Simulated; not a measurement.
# TaTeSe: further runs on a relaxed guess

Aim: for this structure of TaTeSe, see whether it has a gap, which orbitals make up the states near it and how charge is shared, tighten the relaxation and compute its phonons.

Program: an electronic-structure code. Level of theory: DFT PBE, scalar-relativistic, plane waves, PAW. These are calculated values, not measurements.

2 further runs of the same task are left out: 1 that didn't finish, 1 set aside as unsound or not needed.

## (1) The system as given

Symmetry: P3m1, No. 156, trigonal system. Conventional cell: a = 3.589 Å, b = 3.589 Å, c = 30.768 Å, α = 90.00°, β = 90.00°, γ = 120.00°. Ta (site symmetry 3m) is surrounded by 3 Se at 2.61 Å and 3 Te at 2.82 Å. Te (site symmetry 3m) has 3 Ta at 2.82 Å as nearest neighbours. Around Se (site symmetry 3m) lie 3 Ta at 2.61 Å.

Coordinates:

```
Ta Te Se
1.0
     3.58864    0.00000    0.00000
    -1.79432    3.10785    0.00000
     0.00000    0.00000   30.76819
Ta Te Se
1 1 1
Direct
  0.66667 0.33333 0.29174
  0.33333 0.66667 0.35375
  0.33333 0.66667 0.24014
```

It is the end of an earlier relaxation with the same method, from a generated guess; it is a trial structure. At a tolerance of 0.05 Å it has layer group p3m1 (No. 69); it has 3.72 Å²/atom, an uncorrected energy of -0.56 eV/atom over the elements.

Only a and b are periodic; c spans vacuum, so the box's volume, pressure and space group aren't properties of the sheet.

## (2) Electronic structure at the relaxed geometry

File input.yaml:

```yaml
crystal:
  lattice:
    - [3.5886383023, -3.002e-07, 0.0]
    - [-1.7943188912, 3.1078520849, 0.0]
    - [0.0, 0.0, 30.76819024]
  atoms:
    - { symbol: Ta, position: [0.6666666667, 0.3333333333, 0.2917431989] }
    - { symbol: Te, position: [0.3333333333, 0.6666666667, 0.3537514332] }
    - { symbol: Se, position: [0.3333333333, 0.6666666667, 0.2401423998] }
  periodic: [true, true, false]
basis:
  ecutwfc: 420
kpoints:
  mp_grid: { grid: [12, 12, 1] }
  band_path:
    path:
      - [0.0, 0.0, 0.0]
      - [0.5, 0.0, 0.0]
      - [0.33333333, 0.33333333, 0.0]
      - [0.0, 0.0, 0.0]
    npoints: 14
hamiltonian:
  xc: pbe
scf:
  occupations: { method: gaussian, width: 0.1 }
  n_extra_bands: 7
output:
  forces: true
  stress: true
  eigenvalues: true
  populations: true
  dos: { projected: true, de: 0.02, nscf_kmesh: { grid: [15, 15, 1] } }
  bader: true
  write_density: true
  write_potential: true
  elf: true
  volumetric_format: npy
```

On the command line:

```bash
$ dft run input.yaml --threads 1 --pin off --max-ram 2048MiB --backend cpu --events-out ev --progress --plain --runs-dir out
```

What it wrote:

```text
Warning: RAYON_NUM_THREADS=1 ignored (pool sized by the plan → 1); use --threads N
scf.n_extra_bands = 7 over 23 filled bands (N_el = 45.0): the run solves 30 bands
Engine: dft, x86_64-unknown-linux-gnu
Pseudopotentials: kind: paw
Pseudopotential: Ta, paw, valence charge 13, recommended cutoff 420 eV (normal), Ta.paw
Pseudopotential: Te, paw, valence charge 16, recommended cutoff 420 eV (normal), Te.paw
Pseudopotential: Se, paw, valence charge 16, recommended cutoff 420 eV (normal), Se.paw
Functional definition: PBE
  parameter kappa = 0.804
  parameter beta = 0.06672455060314922
  exchange = pbe_x(kappa = kappa, mu = beta*pi^2/3)
  correlation = pbe_c(beta = beta)
Crystal: 3 atoms, lattice volume = 343.156 Å³
Basis set: ecut = 420 eV, 6589 PW (Γ), exchange–correlation on 48×48×432 points (8 copies of the dense FFT grid, shifted against one another)
Bands: 30, of which v1, the nominal top of the filled ones, is band 23 counted from 1 (22 counted from 0)
Symmetry: 6 space group operations
Space group: P3m1 (ITA 156), of the structure as read, at distance tolerance 7.0e-5 Å
k-points: 19 of 144 (time reversal used)
Non-local potential: Ta, projectors of the file, l = 0: 3, l = 1: 2, l = 2: 2, l = 3: 1
Non-local potential: Te, projectors of the file, l = 0: 2, l = 1: 2, l = 2: 2, l = 3: 2
Non-local potential: Se, projectors of the file, l = 0: 2, l = 1: 2, l = 2: 3, l = 3: 1
PAW form: soft (Blöchl's): semilocal exchange-correlation on the pseudo side does not see the compensation charge
PAW one-centre angular grid: Ta, 590 points (default); XC on 64 Gauss nodes
PAW one-centre angular grid: Te, 590 points (default); XC on 64 Gauss nodes
PAW one-centre angular grid: Se, 590 points (default); XC on 64 Gauss nodes
Initial density: superposition of atomic densities (neutral atoms: chi_scale 0, normalization atom), corrected by the library's trained network
Initial wavefunctions: pseudopotential atomic-orbital guess
Functional: x = pbe(κ = 0.804, μ = 0.2195149727645171), c = pbe(β = 0.06672455060314922)
SCF iter   1: F=—  HF=-22382.971286 eV  |F-HF|=—  |Δ(HF+E_count)|=         —  Δρ=2.33e-3  dr2=8.90e-2  ethr=1.77e-3  ⟨swp⟩=13.9  Hψ=3921  notcnv=0
preconditioner: auto → LDOS  [metal: Δε(μ)=0.067 eV  Ē_g=8.824 eV  σ=0.100 eV  W_gap=0.35  n_scr=18 (ndim 8)  ℏωp=8.3 eV  f_vac=0.761  D(μ)=2.98/eV (n_scr^D=12)  β→1.0]
SCF iter   2: F=—  HF=-22382.971312 eV  |F-HF|=—  |Δ(HF+E_count)|=   2.62e-5  Δρ=1.37e-3  dr2=2.77e-2  ethr=1.98e-4  ⟨swp⟩=3.9  Hψ=1391  notcnv=0  defer=45
SCF iter   3: F=—  HF=-22382.967856 eV  |F-HF|=—  |Δ(HF+E_count)|=   3.46e-3  Δρ=6.40e-4  dr2=5.12e-3  ethr=6.17e-5  ⟨swp⟩=2.6  Hψ=984  notcnv=0  defer=45
SCF iter   4: F=—  HF=-22382.967351 eV  |F-HF|=—  |Δ(HF+E_count)|=   5.05e-4  Δρ=2.12e-4  dr2=4.34e-4  ethr=1.14e-5  ⟨swp⟩=2.9  Hψ=920  notcnv=0  defer=45
SCF iter   5: F=—  HF=-22382.967363 eV  |F-HF|=—  |Δ(HF+E_count)|=   1.21e-5  Δρ=6.90e-5  dr2=3.57e-5  ethr=9.65e-7  ⟨swp⟩=2.9  Hψ=809  notcnv=0  defer=45
SCF iter   6: F=—  HF=-22382.967471 eV  |F-HF|=—  |Δ(HF+E_count)|=   1.08e-4  Δρ=2.17e-5  dr2=3.04e-6  ethr=7.93e-8  ⟨swp⟩=3.1  Hψ=861  notcnv=0  defer=45
SCF iter   7: F=—  HF=-22382.967472 eV  |F-HF|=—  |Δ(HF+E_count)|=   1.29e-6  Δρ=5.86e-6  dr2=3.60e-7  ethr=6.74e-9  ⟨swp⟩=3.5  Hψ=1028  notcnv=0  defer=45
SCF iter   8: F=-22382.967473 eV  HF=-22382.967473 eV  |F-HF|=4.21e-8  |Δ(HF+E_count)|=   4.31e-7  Δρ=2.49e-6  dr2=5.77e-8  ethr=2.22e-10  ⟨swp⟩=29.3  Hψ=6070  notcnv=0
SCF 1 converged in 8 iterations: F = -22382.967473 eV  dr2 = 5.77e-8
NSCF: frozen V_eff on 43 k-points
NSCF: frozen V_eff on 27 k-points
WARN: The input density's exchange-correlation potential varies sharply where the density is thin. Do not read a vacuum level from v_tot or v_xc, or from such a field of the output density. On a cell that repeats whose density bears no net charge and no dipole along the vacuum's axis use v_es (v_loc + v_h of the components); under efield.dipole_correction with no amplitude use v_es + v_field, which holds any external_charges[].barrier, or the levels of the report's work_function block, which leave it out; under a non-zero efield.amplitude the vacuum is tilted and has no level; on a cell that repeats and bears such a dipole with no correction it is tilted too, and efield.dipole_correction with no amplitude gives each side of its ramp a level where efield: is served; in a cell that repeats whose density bears a net charge (total_charge, or a fill off its count) it is curved and has none; of a slab under crystal.periodic whose density bears no net charge use v_es, which has a level on each side, short of where the two are joined; of another it falls or rises all the way out and has none; of a slab beside external_charges read slab_vacuum_level instead, which it has where they leave it neutral. The grid or the basis barely resolves most such structure, and the values can differ between equally converged runs; as a rule a tighter scf.convergence.dr2_threshold does not remove it. Where the density itself ripples (under the LDA too) a higher basis.ecutwfc lessens it. The files hold the spikes' plane waves up to the density's cutoff. Files: v_tot and the like, and their columns of v_z.tsv (output.write_potential); v_xc and the like, and their columns of v_comp_z.tsv (output.write_potential_components); where files of the output density stand in their place, no point of their own thin density is over the threshold below, and this is of outcome.potential() and, of a run that writes arrays (npy), the arrays of these names. Measured: with its Gaussian average of σ = 0.25 Å subtracted twice, the exchange-correlation potential is over 0.1 eV at 169 of the grid points where the equally averaged density (valence and model cores) is under 1e-3 e/Å³, and 0.132 eV at the most among them, at an averaged density of 4.7e-9 e/Å³. See output.write_potential in the manual, Limitations
SCF converged after 8 iterations
Free energy (F): -22382.967473 eV
Harris-Foulkes:  -22382.967473 eV  (|F-HF|=4.21e-8)
Internal energy: -22382.952189 eV  (E = F + TS)
E sigma→0 (E₀):  -22382.959831 eV
Entropy (-TS):   -0.015283 eV (-5.094 meV/atom)
Fermi energy:    -5.021698 eV
--- Per-component energies (eV) ---
  E_band       = -1488.694467
  E_kinetic    = 664.645125
  E_local      = -101153.655240  (includes V_loc(G=0)·N_el)
  E_nonlocal   = -891.776437
  E_hartree    = 50286.325479
  E_xc         = -446.852525
  E_vxc        = -406.213254  (∫ρ·V_xc dr)
  E_paw        = -14970.401620  (= ΣΔE_a)
  E_vpaw       = -274.345248  (= ΣTr[D̂ρ^β])
  E_aug_tail   = -0.000629  (compensation charges beyond the density's cutoff)
  E_ewald      = 44128.763658
  E_smearing   = -0.015283  (= −TS)
  E_closure    = -0.000000  (closes the sum)
  Σ components = -22382.967473   (vs F -22382.967473, Δ=0.00e0)
--- Forces (eV/Å), atoms counted from 1 ---
  atom   1  Ta    -0.00000000     0.00000000     0.00403921
  atom   2  Te    -0.00000000    -0.00000000    -0.00680710
  atom   3  Se    -0.00000000    -0.00000000     0.00273498
  max |Σ_I F_I| component: 3.29e-5 eV/Å
--- 2D stress c σ (N/m, compression-positive) ---
       -0.002802       0.000000       0.000000
        0.000000      -0.002802       0.000000
        0.000000       0.000000       0.000000
  P = ½ c Tr σ = -0.0028 N/m
--- Band table (eV; the first three rows and the last of 19) ---
  k-point 0: bands = ["-73.2259", "-52.3988", "-52.3988", "-52.3835", "-52.3835", "-52.3759", "-41.3350", "-41.3350", "-41.2777", "-41.2777", "-41.2600", "-39.6941", "-39.6684", "-39.6684", "-18.6548", "-16.8481", "-10.3013", "-7.1416", "-7.1416", "-6.7952", "-5.5022", "-5.5022", "-4.4031", "-2.0441 (-2.0441°)", "-2.0441 (-2.0441°)", "-1.6518 (-1.6518°)", "-1.6518 (-1.6518°)", "-1.2158 (-1.2159°)", "-0.3907", "-0.0037"]
  k-point 1: bands = ["-73.2256", "-52.3988", "-52.3987", "-52.3836", "-52.3836", "-52.3759", "-41.3352", "-41.3339", "-41.2785", "-41.2780", "-41.2595", "-39.6914", "-39.6775", "-39.6704", "-18.5886", "-16.7845", "-10.1957", "-7.4748", "-7.1127", "-6.7678", "-5.6871", "-5.6121", "-4.4641", "-2.2243", "-2.0554", "-1.9725 (-1.9725°)", "-1.6855 (-1.6855°)", "-0.8184 (-0.8188°)", "-0.2091", "0.1793"]
  k-point 2: bands = ["-73.2248", "-52.3988", "-52.3984", "-52.3836", "-52.3836", "-52.3758", "-41.3358", "-41.3306", "-41.2806", "-41.2788", "-41.2582", "-39.7030", "-39.6832", "-39.6758", "-18.4045", "-16.5960", "-9.8987", "-8.1210", "-7.0782", "-7.0354", "-6.0736", "-5.8101", "-4.7195", "-2.6330", "-2.2157", "-2.1526", "-1.4077 (-1.4077°)", "-0.3411 (-0.3425°)", "0.2084", "0.7100"]
  k-point 18: bands = ["-73.2210", "-52.3980", "-52.3978", "-52.3840", "-52.3836", "-52.3751", "-41.3304", "-41.3230", "-41.2878", "-41.2849", "-41.2525", "-39.7748", "-39.7480", "-39.6469", "-17.4625", "-15.1578", "-9.5928", "-9.4410", "-8.7620", "-8.2439", "-7.8728", "-6.6126", "-4.5298", "-3.2696", "-1.9235", "-1.3795", "-0.2254", "-0.0015", "0.7957", "3.0516"]
  ° read free of the cell's end (the report's vacuum.weakly_bound_levels)
--- Löwdin populations: 3 sites ---
  site symbol       q [e]
     0     Ta     12.5918
     1     Te     16.0171
     2     Se     16.1829
  spilling = 0.004626 (of n_electrons = 45.000000)
--- Bader charges: 3 sites ---
  site symbol  charge [e]  shift [e]
     0     Ta      1.3690     0.0033
     1     Te     -0.5647     0.0007
     2     Se     -0.8042     0.0026
  estimated error of the sums over rays = 8.4e-4 e
```

It took 2 min on 1 thread of Intel Xeon Platinum 8259CL at 2.50GHz (Skylake/Cascade Lake), shared host; peak memory 0.7 GiB.

Site by site:

```csv
atom,Löwdin electrons,Bader charge (e),Bader volume (Å³)
Ta1,12.59,+1.37,15.7
Te2,16.02,-0.56,35.9
Se3,16.18,-0.80,30.9
```

The Löwdin counts miss 0.21 of the 45 electrons, which the atomic orbitals do not span, so they are no charges.

From bands.tsv, the levels nearest the Fermi level at the path's corners, in eV from the Fermi level:

```tsv
point	band 19	band 20	band 21	band 22	band 23	band 24	band 25	band 26
Γ	-2.12	-1.77	-0.48	-0.48	0.62	2.98	2.98	3.37
M	-3.49	-2.52	-1.50	-0.67	-0.43	2.64	2.83	3.32
K	-3.74	-3.22	-2.85	-1.59	0.49	1.75	3.10	3.64
Γ	-2.12	-1.77	-0.48	-0.48	0.62	2.98	2.98	3.37
```

States per cell in windows of 1 eV, from dos.tsv and pdos.tsv (zero at the Fermi level):

```
from  to  total  Ta 5d  Te 5p  Se 4p
  -5  -4   2.21   0.48   0.63   0.81
  -4  -3   2.55   0.58   0.70   1.02
  -3  -2   2.89   0.89   0.67   1.25
  -2  -1   2.77   0.55   1.34   0.75
  -1   0   1.95   1.05   0.55   0.25
   0   1   1.02   0.74   0.08   0.15
   1   2   0.10   0.08   0.01   0.00
   2   3   4.08   2.71   0.62   0.40
   3   4   2.36   1.21   0.37   0.40
   4   5   2.39   0.79   0.38   0.34
```

The solved bands begin to run out at 5.0 eV, so nothing above is shown.

Below -5 eV lie 33 or so more states.

Density in a lattice plane of the grid's cell (edges 3.59 and 30.77 Å, at 0.667 of the third edge), which holds Te and Se.

Ten even steps from '0' (0.00 e/Å³) to '9' (21.01 e/Å³):
```
000000
000000
000000
000000
000000
000000
000000
000000
000000
000000
000000
000000
017100
000000
009000
000000
000000
000000
000000
000000
```
Columns run along the first of these edges and rows up along the second, over one cell in 6 and 20 even steps from the bottom left corner. Atoms in the plane (fractional): Te at (0.33, 0.35), Se at (0.33, 0.24).

ELF in the same plane.

Ten even steps from '0' (0.00) to '9' (0.87):
```
000000
000000
000000
000000
000000
000000
000000
000000
000000
000000
001000
499940
620262
122212
782871
499940
000000
000000
000000
000000
```
Columns run along the first of these edges and rows up along the second, over one cell in 6 and 20 even steps from the bottom left corner. Atoms in the plane (fractional): Te at (0.33, 0.35), Se at (0.33, 0.24).

Both are smooth fields of the valence electrons: close to the nuclei they are not physical.

Maxima of ELF outside the ion cores: 0.88 beside Se, off the lines to its neighbours, 1.0 Å from Se; 0.86 beside Te, off the lines to its neighbours, 1.5 Å from Te; 0.80 on the Se–Ta line, 0.9 Å from Se.

[end of part 1 of 3]
